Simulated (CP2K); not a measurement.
# CH5BrGe (SMILES [GeH3][CH2]Br) at PM3

What is the vertical electron affinity of CH5BrGe at PM3? Input form: an ASE script.

Program for the calculation: CP2K 2026.2.

2 further runs of the same task are left out: 2 that didn't finish.

## Step 1: Starting point

The species is CH5BrGe (8 atoms), meant as a singlet with charge 0. As SMILES, `[GeH3][CH2]Br`. The shape comes from GFN2-xTB, which is rough for such elements, and wasn't checked as a minimum.

Bond lengths: Ge1–C2 1.973 Å, C2–Br3 1.949 Å, Ge1–H4 1.490 Å, Ge1–H5 1.491 Å, Ge1–H6 1.496 Å, C2–H7 1.088 Å, C2–H8 1.088 Å. Some angles: Ge1–C2–Br3 106.4°, Ge1–C2–H7 113.7°, Ge1–C2–H8 113.7°, Br3–C2–H7 106.8°, Br3–C2–H8 106.8°, C2–Ge1–H4 108.6°, C2–Ge1–H5 108.6°, C2–Ge1–H6 110.6°, H7–C2–H8 109.0°, H4–Ge1–H5 109.3°.

## Step 2: Energy and forces at PM3

The input, job.py:

```python
import numpy as np
from ase import Atoms
from ase.calculators.cp2k import CP2K

atoms = Atoms(['Ge', 'C', 'Br', 'H', 'H', 'H', 'H', 'H'],
              positions=[(-0.586140, 0.636330, -0.477230),
                         (0.479550, -0.549670, 0.685370),
                         (1.624920, -1.593290, -0.496330),
                         (-1.366440, -0.205730, -1.427530),
                         (0.345190, 1.510310, -1.245600),
                         (-1.513770, 1.478150, 0.340540),
                         (1.136130, -0.016550, 1.369280),
                         (-0.119430, -1.259550, 1.251490)])
atoms.set_cell([19.1, 19.1, 18.8])
atoms.center()
cp2k_input = """
&FORCE_EVAL
 METHOD QS
 &DFT
  CHARGE 0
  MULTIPLICITY 1
  &QS
   METHOD PM3
   EPS_DEFAULT 1.0E-10
   &SE
    &COULOMB
     CUTOFF [angstrom] 50
     RC_RANGE [angstrom] 0
    &END COULOMB
    &EXCHANGE
     CUTOFF [angstrom] 50
     RC_RANGE [angstrom] 0
    &END EXCHANGE
   &END SE
  &END QS
  &POISSON
   PERIODIC NONE
   POISSON_SOLVER ANALYTIC
  &END POISSON
  &SCF
   SCF_GUESS ATOMIC
   EPS_SCF 1.0E-06
   MAX_SCF 80
   &DIAGONALIZATION
    ALGORITHM STANDARD
   &END DIAGONALIZATION
   &MIXING
    METHOD DIRECT_P_MIXING
    ALPHA 0.4
   &END MIXING
  &END SCF
  &PRINT
   &MOMENTS
    PERIODIC F
    REFERENCE COM
    MAX_MOMENT 1
   &END MOMENTS
   &MO ON
    ENERGIES T
    OCCUPATION_NUMBERS T
    NDIGITS 6
    &EACH
     QS_SCF 0
    &END EACH
    ADD_LAST NUMERIC
   &END MO
   &HIRSHFELD OFF
   &END HIRSHFELD
  &END PRINT
 &END DFT
 &SUBSYS
 &END SUBSYS
&END FORCE_EVAL
"""
calc = CP2K(command="cp2k.psmp -s", label="calc", inp=cp2k_input, basis_set=None, basis_set_file=None, potential_file=None, pseudo_potential=None, xc=None, cutoff=None, max_scf=None, charge=None, uks=False,
            force_eval_method=None, print_level="LOW", poisson_solver=None, stress_tensor=False)
atoms.calc = calc
e = atoms.get_potential_energy()
f = atoms.get_forces()
print(f"energy = {e:.6f} eV")
print("forces (eV/angstrom):")
for s, v in zip(atoms.get_chemical_symbols(), f):
    print(f"{s:2s} {v[0]:10.5f} {v[1]:10.5f} {v[2]:10.5f}")
```

Started as:

```
$ OMP_NUM_THREADS=1 python job.py
```

Log:

```text
energy = -635.675297 eV
forces (eV/angstrom):
Ge    0.46197   -0.50582    0.50030
C    -0.00198    0.03887   -0.41904
Br   -0.08107    0.08534   -0.05249
H    -0.17539   -0.09301   -0.16410
H     0.10872    0.18773   -0.13511
H    -0.07605    0.06509    0.06908
H     0.00627    0.23634    0.11398
H    -0.24248   -0.01454    0.08738
```

calc.out:

```text
CP2K| version string:                                       CP2K version 2026.2
 CP2K| Input file name                                                  calc.inp

 GLOBAL| Basis set file name                                           BASIS_SET
 GLOBAL| Potential file name                                           POTENTIAL
 GLOBAL| Coordinate file name                                      __STD_INPUT__
 GLOBAL| Method name                                                        CP2K
 GLOBAL| Project name                                                       calc
 GLOBAL| Run type                                                   ENERGY_FORCE
 GLOBAL| FFT library                                                       FFTW3
 GLOBAL| Diagonalization library                                       ScaLAPACK
 GLOBAL| Global print level                                                  LOW
 GLOBAL| Total number of message passing processes                             1
 GLOBAL| Number of threads for this process                                    1
 GLOBAL| CPU model name                                                  UNKNOWN

 GENERATE|  Preliminary Number of Bonds generated:                             0
 GENERATE|  Achieved consistency in connectivity generation.

[... 3 lines left out ...]
 *** WARNING in qs_kind_types.F:2264 :: Information provided in the input ***
[... 5 lines left out ...]
 *** WARNING in qs_kind_types.F:2264 :: Information provided in the input ***
[... 77 lines left out ...]
  *** SCF run converged in    20 steps ***
[... 9 lines left out ...]
  Heat of formation [kcal/mol]:                                28.24084482563111
[... 13 lines left out ...]
 SE_DIPOLE| Moment [a.u.]           0.36118544      -0.33353492      -0.32649637
[... 1 line left out ...]
 SE_DIPOLE| Derivative [a.u.]       0.00000000       0.00000000       0.00000000
[... 27 lines left out ...]
 -------------------------------------------------------------------------------
```

Run time: 0.93 s. Hardware: 1 thread of Arm Neoverse V1, shared host.

## Step 3: The doublet anion

The input, calc.py:

```python
import numpy as np
from ase import Atoms
from ase.calculators.cp2k import CP2K

atoms = Atoms(['Ge', 'C', 'Br', 'H', 'H', 'H', 'H', 'H'],
              positions=[(-0.586140, 0.636330, -0.477230),
                         (0.479550, -0.549670, 0.685370),
                         (1.624920, -1.593290, -0.496330),
                         (-1.366440, -0.205730, -1.427530),
                         (0.345190, 1.510310, -1.245600),
                         (-1.513770, 1.478150, 0.340540),
                         (1.136130, -0.016550, 1.369280),
                         (-0.119430, -1.259550, 1.251490)])
atoms.set_cell([19.1, 19.1, 18.8])
atoms.center()
cp2k_input = """
&FORCE_EVAL
 METHOD Quickstep
 &DFT
  CHARGE -1
  MULTIPLICITY 2
  LSD T
  &QS
   METHOD PM3
   EPS_DEFAULT 1.0E-10
   &SE
    &COULOMB
     CUTOFF [angstrom] 50
     RC_RANGE [angstrom] 0
    &END COULOMB
    &EXCHANGE
     CUTOFF [angstrom] 50
     RC_RANGE [angstrom] 0
    &END EXCHANGE
   &END SE
  &END QS
  &POISSON
   PERIODIC NONE
   POISSON_SOLVER ANALYTIC
  &END POISSON
  &SCF
   SCF_GUESS ATOMIC
   EPS_SCF 1.0E-06
   MAX_SCF 40
   &OT
    MINIMIZER DIIS
    PRECONDITIONER FULL_ALL
   &END OT
   &OUTER_SCF
    EPS_SCF 1.0E-06
    MAX_SCF 10
   &END OUTER_SCF
  &END SCF
  &PRINT
   &MOMENTS
    PERIODIC F
    REFERENCE COM
    MAX_MOMENT 1
   &END MOMENTS
   &MO_CUBES
    NLUMO 3
    NHOMO -1
    WRITE_CUBE F
   &END MO_CUBES
   &HIRSHFELD OFF
   &END HIRSHFELD
  &END PRINT
 &END DFT
 &SUBSYS
 &END SUBSYS
&END FORCE_EVAL
"""
cp2k = CP2K(command="cp2k.psmp -s", label="run", inp=cp2k_input, basis_set=None, basis_set_file=None, potential_file=None, pseudo_potential=None, xc=None, cutoff=None, max_scf=None, charge=None, uks=False,
            force_eval_method=None, print_level="LOW", poisson_solver=None, stress_tensor=False)
atoms.calc = cp2k
e = atoms.get_potential_energy()
f = atoms.get_forces()
print(f"energy = {e:.6f} eV")
print("forces (eV/angstrom):")
for s, v in zip(atoms.get_chemical_symbols(), f):
    print(f"{s:2s} {v[0]:10.5f} {v[1]:10.5f} {v[2]:10.5f}")
```

Started as:

```
$ OMP_NUM_THREADS=1 python calc.py
```

Log:

```text
energy = -636.664447 eV
forces (eV/angstrom):
Ge   -0.85557    0.91113   -0.41044
C    -0.05404    0.00986    0.44394
Br    0.62767   -0.58564   -0.51534
H     0.03019   -0.39399    0.08580
H     0.38104   -0.04337    0.12115
H     0.05517   -0.07749    0.17968
H     0.01370    0.19680    0.05918
H    -0.19815   -0.01730    0.03602
```

run.out:

```text
CP2K| version string:                                       CP2K version 2026.2
 CP2K| Input file name                                                   run.inp

 GLOBAL| Basis set file name                                           BASIS_SET
 GLOBAL| Potential file name                                           POTENTIAL
 GLOBAL| Coordinate file name                                      __STD_INPUT__
 GLOBAL| Method name                                                        CP2K
 GLOBAL| Project name                                                        run
 GLOBAL| Run type                                                   ENERGY_FORCE
 GLOBAL| FFT library                                                       FFTW3
 GLOBAL| Diagonalization library                                       ScaLAPACK
 GLOBAL| Global print level                                                  LOW
 GLOBAL| Total number of message passing processes                             1
 GLOBAL| Number of threads for this process                                    1
 GLOBAL| CPU model name                                                  UNKNOWN

 GENERATE|  Preliminary Number of Bonds generated:                             0
 GENERATE|  Achieved consistency in connectivity generation.

 *** WARNING in qs_kind_types.F:2264 :: Information provided in the input ***
[... 5 lines left out ...]
 *** WARNING in qs_kind_types.F:2264 :: Information provided in the input ***
[... 79 lines left out ...]
  Step     Update method      Time    Convergence         Total energy    Change
[... 17 lines left out ...]
  Heat of formation [kcal/mol]:                                 5.48696063171911
[... 14 lines left out ...]
  Step     Update method      Time    Convergence         Total energy    Change
[... 14 lines left out ...]
  Total energy [eV]:                                         -636.66444747484752
[... 4 lines left out ...]
  outer SCF iter =    2 RMS gradient =   0.88E-06 energy =        -23.3969889525
[... 2 lines left out ...]
 SE_DIPOLE| Dipole type                                             non-periodic
[... 1 line left out ...]
 SE_DIPOLE| Moment [Debye]         -1.33158093       1.42397653      -0.84791793
[... 2 lines left out ...]
 *** WARNING in qs_scf_post_se.F:140 :: Printing of MO cube files not ***
[... 28 lines left out ...]
 -------------------------------------------------------------------------------
```

It took 1.9 s on 1 thread of Arm Neoverse V1, shared host.

## Step 4: Results

At PM3:

| quantity | value |
| --- | --- |
| singlet CH5BrGe: total energy | -23.36064 Eh |
| singlet CH5BrGe: dipole moment | 1.50 D |
| singlet CH5BrGe: HOMO energy | -10.59 eV |
| singlet CH5BrGe: heat of formation | 28.2 kcal/mol |
| doublet anion: total energy | -23.39699 Eh |
| doublet anion: heat of formation | 5.4 kcal/mol |
| vertical electron affinity (to the doublet anion) | 0.989 eV |

**Reading.** At fixed nuclei the extra electron is bound by 0.99 eV (22.8 kcal/mol). A minimal valence basis can't be trusted even for the sign of an electron affinity.
